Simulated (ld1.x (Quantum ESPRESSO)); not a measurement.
# S: generating and testing a PAW potential, part 2 of 2

Aim: build the potential from the settings below, then test how well it stands in for the atom: other configurations, scattering, ghost states and the plane-wave cutoff that it needs.

ld1.x (Quantum ESPRESSO) 7.5; PBE, scalar-relativistic. The steps go on from the part before.

**3. Configuration tests**

The input, S.test.in:

```
 &input
   title='S', zed=16., rel=1, dft='PBE', iswitch=2,
   config='[Ne] 3s1 3p5'
 /
 &test
   file_pseudo='S.UPF', nconf=8,
   configts(1)='2s2 2p6 3s1 3p5',
   configts(2)='2s2 2p6 3s2 3p4',
   configts(3)='2s2 2p6 3s2 3p3',
   configts(4)='2s2 2p6 3s2 3p2',
   configts(5)='2s1 2p6 3s2 3p4',
   configts(6)='2s2 2p6 3s2 3p1',
   configts(7)='2s2 2p6 3s0 3p6',
   configts(8)='2s2 2p6 3s2 3p3.5'
 /
```

Command:

```sh
ld1.x < S.test.in > S.test.out
```

S.test.out, the pseudopotential blocks:

```text
     ---------------------- Testing the pseudopotential ----------------------

     S
     scalar relativistic calculation

     atomic number is 16.00   valence charge is 14.00
     dft =SLA  PW   PBX  PBC   lsd =0 sic =0 latt =0  beta=0.20 tr2=1.0E-14
     mesh =1151 r(mesh) =  99.72449 xmin = -7.00 dx = 0.01250

     n l     nl             e AE (Ry)        e PS (Ry)    De AE-PS (Ry)
     1 0     2S   1( 2.00)      -15.66628      -15.66569       -0.00059
     2 1     2P   1( 6.00)      -11.60794      -11.60728       -0.00066
     2 0     3S   1( 1.00)       -1.31802       -1.31794       -0.00008
     3 1     3P   1( 5.00)       -0.55568       -0.55565       -0.00003

     eps = 5.1E-16  iter = 13

     Etot =    -797.335435 Ry,    -398.667718 Ha,  -10848.301246 eV
     Etotps =  -322.954547 Ry,    -161.477273 Ha,   -4394.020453 eV

     Ekin =     311.314197 Ry,     155.657099 Ha,    4235.645432 eV
     Encl =    -790.244704 Ry,    -395.122352 Ha,  -10751.826932 eV
     Ehrt =     206.807794 Ry,     103.403897 Ha,    2813.763379 eV
     Ecxc =     -50.831834 Ry,     -25.415917 Ha,    -691.602331 eV
     (Ecc =     -13.242421 Ry,      -6.621210 Ha,    -180.172312 eV)

     ---------------------- End of pseudopotential test ----------------------

     ---------------------- Testing the pseudopotential ----------------------

     S
     scalar relativistic calculation

     atomic number is 16.00   valence charge is 14.00
     dft =SLA  PW   PBX  PBC   lsd =0 sic =0 latt =0  beta=0.20 tr2=1.0E-14
     mesh =1151 r(mesh) =  99.72449 xmin = -7.00 dx = 0.01250

     n l     nl             e AE (Ry)        e PS (Ry)    De AE-PS (Ry)
     1 0     2S   1( 2.00)      -15.56031      -15.55923       -0.00108
     2 1     2P   1( 6.00)      -11.50299      -11.50176       -0.00122
     2 0     3S   1( 2.00)       -1.26832       -1.26825       -0.00007
     3 1     3P   1( 4.00)       -0.51514       -0.51509       -0.00004

     eps = 1.9E-15  iter = 11

     Etot =    -798.093271 Ry,    -399.046635 Ha,  -10858.612127 eV
     Etotps =  -323.712358 Ry,    -161.856179 Ha,   -4404.331003 eV
     dEtot_ae =      -0.757836 Ry
     dEtot_ps =      -0.757811 Ry,   Delta E=      -0.000024 Ry

     Ekin =     312.116869 Ry,     156.058434 Ha,    4246.566331 eV
     Encl =    -792.832022 Ry,    -396.416011 Ha,  -10787.029185 eV
     Ehrt =     207.937947 Ry,     103.968974 Ha,    2829.139901 eV
     Ecxc =     -50.935152 Ry,     -25.467576 Ha,    -693.008050 eV
     (Ecc =     -13.242421 Ry,      -6.621210 Ha,    -180.172312 eV)

     ---------------------- End of pseudopotential test ----------------------

     ---------------------- Testing the pseudopotential ----------------------

     S
     scalar relativistic calculation

     atomic number is 16.00   valence charge is 14.00
     dft =SLA  PW   PBX  PBC   lsd =0 sic =0 latt =0  beta=0.20 tr2=1.0E-14
     mesh =1151 r(mesh) =  99.72449 xmin = -7.00 dx = 0.01250

     n l     nl             e AE (Ry)        e PS (Ry)    De AE-PS (Ry)
     1 0     2S   1( 2.00)      -16.42324      -16.42199       -0.00125
     2 1     2P   1( 6.00)      -12.36778      -12.36647       -0.00131
     2 0     3S   1( 2.00)       -2.03078       -2.03069       -0.00009
     3 1     3P   1( 3.00)       -1.23448       -1.23441       -0.00007

     eps = 5.2E-15  iter = 12

     Etot =    -797.228269 Ry,    -398.614134 Ha,  -10846.843171 eV
     Etotps =  -322.847352 Ry,    -161.423676 Ha,   -4392.561991 eV
     dEtot_ae =       0.107167 Ry
     dEtot_ps =       0.107195 Ry,   Delta E=      -0.000028 Ry

     Ekin =     311.261777 Ry,     155.630889 Ha,    4234.932220 eV
     Encl =    -780.611077 Ry,    -390.305538 Ha,  -10620.754760 eV
     Ehrt =     196.796611 Ry,      98.398305 Ha,    2677.554292 eV
     Ecxc =     -50.294662 Ry,     -25.147331 Ha,    -684.293743 eV
     (Ecc =     -13.242421 Ry,      -6.621210 Ha,    -180.172312 eV)

     ---------------------- End of pseudopotential test ----------------------

     ---------------------- Testing the pseudopotential ----------------------

     S
     scalar relativistic calculation

     atomic number is 16.00   valence charge is 14.00
     dft =SLA  PW   PBX  PBC   lsd =0 sic =0 latt =0  beta=0.20 tr2=1.0E-14
     mesh =1151 r(mesh) =  99.72449 xmin = -7.00 dx = 0.01250

     n l     nl             e AE (Ry)        e PS (Ry)    De AE-PS (Ry)
     1 0     2S   1( 2.00)      -17.45127      -17.45030       -0.00097
     2 1     2P   1( 6.00)      -13.39944      -13.39861       -0.00083
     2 0     3S   1( 2.00)       -2.89551       -2.89544       -0.00006
     3 1     3P   1( 2.00)       -2.05644       -2.05639       -0.00005

     eps = 9.4E-15  iter = 10

     Etot =    -795.590456 Ry,    -397.795228 Ha,  -10824.559602 eV
     Etotps =  -321.209502 Ry,    -160.604751 Ha,   -4370.277909 eV
     dEtot_ae =       1.744979 Ry
     dEtot_ps =       1.745045 Ry,   Delta E=      -0.000066 Ry

     Ekin =     309.595572 Ry,     154.797786 Ha,    4212.262348 eV
     Encl =    -765.807622 Ry,    -382.903811 Ha,  -10419.343499 eV
     Ehrt =     184.540952 Ry,      92.270476 Ha,    2510.807561 eV
     Ecxc =     -49.538404 Ry,     -24.769202 Ha,    -674.004318 eV
     (Ecc =     -13.242421 Ry,      -6.621210 Ha,    -180.172312 eV)

     ---------------------- End of pseudopotential test ----------------------

     ---------------------- Testing the pseudopotential ----------------------

     S
     scalar relativistic calculation

     atomic number is 16.00   valence charge is 14.00
     dft =SLA  PW   PBX  PBC   lsd =0 sic =0 latt =0  beta=0.20 tr2=1.0E-14
     mesh =1151 r(mesh) =  99.72449 xmin = -7.00 dx = 0.01250

     n l     nl             e AE (Ry)        e PS (Ry)    De AE-PS (Ry)
     1 0     2S   1( 1.00)      -17.89839      -17.86759       -0.03081  !
     2 1     2P   1( 6.00)      -13.93706      -13.90367       -0.03339  !
     2 0     3S   1( 2.00)       -2.25851       -2.25893        0.00042
     3 1     3P   1( 4.00)       -1.40793       -1.40810        0.00018

     eps = 2.0E-15  iter = 20

     Etot =    -781.385999 Ry,    -390.692999 Ha,  -10631.298111 eV
     Etotps =  -307.015433 Ry,    -153.507717 Ha,   -4177.157770 eV
     dEtot_ae =      15.949436 Ry
     dEtot_ps =      15.939113 Ry,   Delta E=       0.010323 Ry

     Ekin =     294.230668 Ry,     147.115334 Ha,    4003.212170 eV
     Encl =    -736.663440 Ry,    -368.331720 Ha,  -10022.816695 eV
     Ehrt =     183.825159 Ry,      91.912579 Ha,    2501.068696 eV
     Ecxc =     -48.407820 Ry,     -24.203910 Ha,    -658.621941 eV
     (Ecc =     -13.242421 Ry,      -6.621210 Ha,    -180.172312 eV)

     ---------------------- End of pseudopotential test ----------------------

     ---------------------- Testing the pseudopotential ----------------------

     S
     scalar relativistic calculation

     atomic number is 16.00   valence charge is 14.00
     dft =SLA  PW   PBX  PBC   lsd =0 sic =0 latt =0  beta=0.20 tr2=1.0E-14
     mesh =1151 r(mesh) =  99.72449 xmin = -7.00 dx = 0.01250

     n l     nl             e AE (Ry)        e PS (Ry)    De AE-PS (Ry)
     1 0     2S   1( 2.00)      -18.62360      -18.62366        0.00006
     2 1     2P   1( 6.00)      -14.57744      -14.57800        0.00055
     2 0     3S   1( 2.00)       -3.83970       -3.83971        0.00001
     3 1     3P   1( 1.00)       -2.96012       -2.96017        0.00004

     eps = 6.3E-15  iter = 11

     Etot =    -793.088429 Ry,    -396.544214 Ha,  -10790.517782 eV
     Etotps =  -318.707340 Ry,    -159.353670 Ha,   -4336.234264 eV
     dEtot_ae =       4.247006 Ry
     dEtot_ps =       4.247207 Ry,   Delta E=      -0.000200 Ry

     Ekin =     307.018688 Ry,     153.509344 Ha,    4177.202055 eV
     Encl =    -748.650301 Ry,    -374.325151 Ha,  -10185.906257 eV
     Ehrt =     171.627413 Ry,      85.813707 Ha,    2335.109918 eV
     Ecxc =     -48.703140 Ry,     -24.351570 Ha,    -662.639979 eV
     (Ecc =     -13.242421 Ry,      -6.621210 Ha,    -180.172312 eV)

     ---------------------- End of pseudopotential test ----------------------

     ---------------------- Testing the pseudopotential ----------------------

     S
     scalar relativistic calculation

     atomic number is 16.00   valence charge is 14.00
     dft =SLA  PW   PBX  PBC   lsd =0 sic =0 latt =0  beta=0.20 tr2=1.0E-14
     mesh =1151 r(mesh) =  99.72449 xmin = -7.00 dx = 0.01250

     n l     nl             e AE (Ry)        e PS (Ry)    De AE-PS (Ry)
     1 0     2S   1( 2.00)      -15.76690      -15.76679       -0.00011
     2 1     2P   1( 6.00)      -11.70742      -11.70731       -0.00011
     2 0     3S   1( 0.00)       -1.36416       -1.36408       -0.00009
     3 1     3P   1( 6.00)       -0.59357       -0.59354       -0.00003

     eps = 5.5E-15  iter = 14

     Etot =    -796.568914 Ry,    -398.284457 Ha,  -10837.872201 eV
     Etotps =  -322.188067 Ry,    -161.094034 Ha,   -4383.591972 eV
     dEtot_ae =       0.766521 Ry
     dEtot_ps =       0.766479 Ry,   Delta E=       0.000041 Ry

     Ekin =     310.503903 Ry,     155.251952 Ha,    4224.620823 eV
     Encl =    -787.704562 Ry,    -393.852281 Ha,  -10717.266545 eV
     Ehrt =     205.749310 Ry,     102.874655 Ha,    2799.361973 eV
     Ecxc =     -50.736719 Ry,     -25.368359 Ha,    -690.308223 eV
     (Ecc =     -13.242421 Ry,      -6.621210 Ha,    -180.172312 eV)

     ---------------------- End of pseudopotential test ----------------------

     ---------------------- Testing the pseudopotential ----------------------

     S
     scalar relativistic calculation

     atomic number is 16.00   valence charge is 14.00
     dft =SLA  PW   PBX  PBC   lsd =0 sic =0 latt =0  beta=0.20 tr2=1.0E-14
     mesh =1151 r(mesh) =  99.72449 xmin = -7.00 dx = 0.01250

     n l     nl             e AE (Ry)        e PS (Ry)    De AE-PS (Ry)
     1 0     2S   1( 2.00)      -15.96922      -15.96802       -0.00120
     2 1     2P   1( 6.00)      -11.91263      -11.91131       -0.00131
     2 0     3S   1( 2.00)       -1.63479       -1.63471       -0.00008
     3 1     3P   1( 3.50)       -0.86020       -0.86014       -0.00006

     eps = 4.9E-15  iter = 13

     Etot =    -797.750778 Ry,    -398.875389 Ha,  -10853.952278 eV
     Etotps =  -323.369866 Ry,    -161.684933 Ha,   -4399.671156 eV
     dEtot_ae =      -0.415343 Ry
     dEtot_ps =      -0.415319 Ry,   Delta E=      -0.000024 Ry

     Ekin =     311.783409 Ry,     155.891704 Ha,    4242.029380 eV
     Encl =    -787.066385 Ry,    -393.533193 Ha,  -10708.583705 eV
     Ehrt =     202.545298 Ry,     101.272649 Ha,    2755.769174 eV
     Ecxc =     -50.632187 Ry,     -25.316094 Ha,    -688.886005 eV
     (Ecc =     -13.242421 Ry,      -6.621210 Ha,    -180.172312 eV)

     ---------------------- End of pseudopotential test ----------------------
```

The tests as a table, with energies relative to 2s2 2p6 3s1 3p5.

```tsv
valence configuration	charge	ΔE all-electron (eV)	error AE − PS (meV)
2s2 2p6 3s2 3p4	0	-10.311	-0.3
2s2 2p6 3s2 3p3	+1	1.458	-0.4
2s2 2p6 3s2 3p2	+2	23.742	-0.9
2s1 2p6 3s2 3p4	+1	217.003	+140
2s2 2p6 3s2 3p1	+3	57.783	-2.7
2s2 2p6 3s0 3p6	0	10.429	+0.6
2s2 2p6 3s2 3p3.5	+0.5	-5.651	-0.3
```

**4. Logarithmic derivatives**

Taken from the files of the generation run. The phase is arctan(r·u′/u) with u = r·R, unwrapped, with energies in Ry. A pole is an energy at which the radial function vanishes at the test radius. The pseudo phase is shifted by a multiple of π to meet the all-electron one at the reference energy. Levels narrower than the energy grid can be missing from the poles. The last column is the largest difference on the grid between −1 and +1 Ry.

```tsv
channel	radius (bohr)	reference (Ry)	poles AE	poles PS	window around the reference with phases within 0.05 rad (Ry)	largest difference near zero (rad)
s	1.00	-1.32	-14.67	-14.67	the whole range	0.000
p	1.00	-0.56	-10.74	-10.74	the whole range	0.000
```

Phases (rad) along the scan:

| E (Ry) | s AE | s PS | p AE | p PS |
| --- | --- | --- | --- | --- |
| -18.00 | 1.048 | 1.047 | 1.269 | 1.268 |
| -17.04 | 0.679 | 0.678 | 1.248 | 1.247 |
| -16.08 | -0.887 | -0.886 | 1.220 | 1.218 |
| -15.12 | -1.483 | -1.483 | 1.175 | 1.174 |
| -14.16 | -1.632 | -1.632 | 1.095 | 1.093 |
| -13.20 | -1.700 | -1.701 | 0.885 | 0.883 |
| -12.24 | -1.743 | -1.744 | -0.251 | -0.252 |
| -11.28 | -1.775 | -1.775 | -1.418 | -1.418 |
| -10.32 | -1.802 | -1.802 | -1.636 | -1.636 |
| -9.36 | -1.827 | -1.827 | -1.722 | -1.722 |
| -8.40 | -1.851 | -1.851 | -1.774 | -1.774 |
| -7.44 | -1.875 | -1.875 | -1.812 | -1.812 |
| -6.48 | -1.901 | -1.902 | -1.845 | -1.846 |
| -5.52 | -1.931 | -1.931 | -1.877 | -1.877 |
| -4.56 | -1.963 | -1.963 | -1.910 | -1.910 |
| -3.60 | -2.002 | -2.002 | -1.946 | -1.946 |
| -2.64 | -2.047 | -2.047 | -1.986 | -1.986 |
| -1.68 | -2.103 | -2.103 | -2.034 | -2.034 |
| -0.72 | -2.174 | -2.174 | -2.092 | -2.092 |
| 0.24 | -2.265 | -2.266 | -2.166 | -2.166 |
| 1.20 | -2.387 | -2.388 | -2.262 | -2.263 |
| 2.16 | -2.553 | -2.554 | -2.393 | -2.395 |
| 3.12 | -2.775 | -2.779 | -2.575 | -2.578 |
| 4.08 | -3.059 | -3.066 | -2.824 | -2.832 |

**5. Cutoff and ghost test in a Bessel basis**

This step uses the generator's waves and projectors in a separate script. Basis: spherical Bessel functions vanishing at 20 bohr, q² up to the cutoff; potential fixed at the reference.

All-electron valence levels (Ry): 2s -15.6663, 3s -1.3180, 2p -11.6079, 3p -0.5557. The lowest levels of each channel (Ry) by cutoff; the last column sums, over occupied levels, occupation times the distance from the level at 400 Ry. A positive value at high cutoff is not a bound level.

| cutoff (Ry) | s #1 | s #2 | p #1 | p #2 | d #1 | f #1 | Σ f·Δε (mRy) |
| --- | --- | --- | --- | --- | --- | --- | --- |
| 8 | -8.8503 | -0.4264 | -3.5936 | -0.0150 | 0.0708 | 0.1177 | 65313.1 |
| 15 | -11.7404 | -0.7178 | -7.5391 | -0.1062 | 0.0706 | 0.1177 | 35112.9 |
| 25 | -13.8680 | -0.9766 | -10.0148 | -0.2045 | 0.0704 | 0.1177 | 15253.2 |
| 40 | -15.1176 | -1.1590 | -11.1605 | -0.2773 | 0.0704 | 0.1177 | 5333.1 |
| 55 | -15.4789 | -1.2295 | -11.4831 | -0.3131 | 0.0703 | 0.1177 | 2425.6 |
| 90 | -15.6529 | -1.2915 | -11.6021 | -0.3679 | 0.0703 | 0.1177 | 1026.9 |
| 120 | -15.6651 | -1.3095 | -11.6067 | -0.4622 | 0.0703 | 0.1177 | 485.9 |
| 180 | -15.6658 | -1.3178 | -11.6078 | -0.5522 | 0.0703 | 0.1177 | 19.9 |
| 230 | -15.6662 | -1.3180 | -11.6078 | -0.5541 | 0.0703 | 0.1177 | 8.6 |
| 260 | -15.6662 | -1.3180 | -11.6079 | -0.5552 | 0.0703 | 0.1177 | 2.8 |
| 400 | -15.6663 | -1.3181 | -11.6080 | -0.5557 | 0.0703 | 0.1177 | 0.0 |

The sum stays within 10 mRy from 230 Ry and within 1 mRy only somewhere over 300 Ry. The sum leaves out empty levels, which can need more. Ghost test: no level below the all-electron spectrum of its channel (s, p, d, f tested).

**6. Outcome**

What follows sums up all 2 parts.

| quantity | value |
| --- | --- |
| cutoffs for 10 and 1 mRy, occupied levels | 230 Ry and over 300 Ry |
| bound ghosts | none found |
| largest test error (AE − PS) | +140 meV, for 2s1 2p6 3s2 3p4 |
| largest phase difference near zero energy, channels read | 0.000 rad |
| lowest eigenvalue of the overlap (Bessel basis) | 0.133 (p) |
| density cutoff estimated by the generator | 707 Ry |

What this shows: By total energies transferability is fair for so large an energy: the largest error is 140 meV on 217.0 eV, for 2s1 2p6 3s2 3p4. That test lies far up in energy; among those under 40 eV, nearer to bonding, the largest error is 0.9 meV. It counts as very hard, with 230 Ry needed at the looser tolerance. The tighter tolerance needs over 300 Ry, and converged work needs a cutoff nearer that. The slowest occupied level is 3p: taken alone it needs 260 Ry to come within 1 mRy, against 180 Ry for 3s. No bound ghost shows below the valence levels. Near zero energy the phases of the channels with partial waves agree within 0.001 rad.

Run time: the run behind this needed 2 s on one thread of Arm Neoverse N1. The machine was shared, so the time is rough.
